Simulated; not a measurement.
**Mo2Rh: a trial structure relaxed**

Aim: relax a trial structure of Mo2Rh and see where it ends.

Computed with an electronic-structure code (DFT PBE, scalar-relativistic, plane waves, PAW, unless a step's input says otherwise).

## Step 1: The system as given

It takes space group Cmmm (No. 65, orthorhombic). Conventional cell: a = 5.209 Å, b = 5.809 Å, c = 3.552 Å, α = 90.00°, β = 90.00°, γ = 90.00°. Mo (site symmetry 2/m) is surrounded by 2 Rh at 1.95 Å. Rh (site symmetry mmm) has 4 Mo at 1.95 Å as nearest neighbours.

As a file:

```cif
data_structure
_symmetry_space_group_name_H-M 'Cmmm'
_symmetry_Int_Tables_number 65
_cell_length_a 5.2090
_cell_length_b 5.8092
_cell_length_c 3.5520
_cell_angle_alpha 90.000
_cell_angle_beta 90.000
_cell_angle_gamma 90.000
_cell_volume 107.49
loop_
_atom_site_label
_atom_site_type_symbol
_atom_site_symmetry_multiplicity
_atom_site_Wyckoff_symbol
_atom_site_fract_x
_atom_site_fract_y
_atom_site_fract_z
_atom_site_occupancy
Mo1 Mo 4 f 0.25000 0.25000 0.50000 1
Rh1 Rh 2 c 0.50000 0.00000 0.50000 1
```

Recipe of the guess: random cell by space group and Wyckoff sites (Cmmm, No. 65). Its size is a rough estimate.

## Step 2: Probe: one point on a coarse mesh

The input, input.yaml:

```yaml
crystal:
  lattice:
    - [2.60451721, -2.90459053, 0.0]
    - [2.60451721, 2.90459053, 0.0]
    - [0.0, 0.0, 3.55204564]
  atoms:
    - { symbol: Mo, position: [0.0, 0.5, 0.5] }
    - { symbol: Mo, position: [0.5, 0.0, 0.5] }
    - { symbol: Rh, position: [0.5, 0.5, 0.5] }
basis:
  ecutwfc: 420
kpoints:
  mp_grid: { grid: [4, 4, 6] }
hamiltonian:
  xc: pbe
scf:
  occupations: { method: gaussian, width: 0.1 }
  lower_state_search: "off"
output:
  forces: true
  stress: true
  eigenvalues: true
```

On the command line:

```sh
> dft run input.yaml --threads 1 --pin off --max-ram 2560MiB --backend cpu --events-out ev --progress --plain --runs-dir out
```

Standard output (excerpt; [...] marks lines left out):

```text
Warning: RAYON_NUM_THREADS=1 ignored (pool sized by the plan → 1); use --threads N
[...]
Pseudopotentials: kind: paw
Pseudopotential: Mo, paw, valence charge 14, recommended cutoff 420 eV (normal), Mo.paw
Pseudopotential: Rh, paw, valence charge 17, recommended cutoff 420 eV (normal), Rh.paw
Functional definition: PBE
[...]
Crystal: 3 atoms, lattice volume = 53.743 Å³
Basis set: ecut = 420 eV, 1059 PW (Γ), exchange–correlation on 54×54×48 points (8 copies of the dense FFT grid, shifted against one another)
Bands: 27, of which v1, the nominal top of the filled ones, is band 23 counted from 1 (22 counted from 0)
Symmetry: 8 space group operations
Space group: Cmmm (ITA 65), of the structure as read, at distance tolerance 3.8e-5 Å
[...]
SCF iter   9: F=-16296.785742 eV  HF=-16296.785742 eV  |F-HF|=2.98e-10  |Δ(HF+E_count)|=  3.20e-10  Δρ=4.17e-6  dr2=1.38e-8  ethr=2.22e-10  ⟨swp⟩=5.5  Hψ=2560  notcnv=0
[...]
SCF converged after 9 iterations
Free energy (F): -16296.785742 eV
[...]
E sigma→0 (E₀):  -16296.767976 eV
Entropy (-TS):   -0.035532 eV (-11.844 meV/atom)
Fermi energy:    17.721588 eV
[...]
--- Forces (eV/Å), atoms counted from 1 ---
  atom   1  Mo     0.00000000    -0.00000000     0.00000000
  atom   2  Mo     0.00000000     0.00000000     0.00000000
  atom   3  Rh     0.00000000     0.00000000     0.00000000
[...]
--- Stress (GPa, compression-positive) ---
      171.334039       0.000000       0.000000
        0.000000     211.538993       0.000000
        0.000000       0.000000     -14.593458
  P = ⅓ Tr σ = 122.7599 GPa (1227.599 kbar)
--- Band table (eV; the first three rows and the last of 28) ---
[... band rows left out ...]
[...]
```

It took 2.5 s on 1 thread of Arm Neoverse V2, shared host; peak memory 0.32 GiB.

The probe gives pressure 122.8 GPa, largest force 0.00 eV/Å, gap on this mesh none (metal). A guess like this is first relaxed loosely on the coarse mesh.

(Part 1 of 3 ends here.)
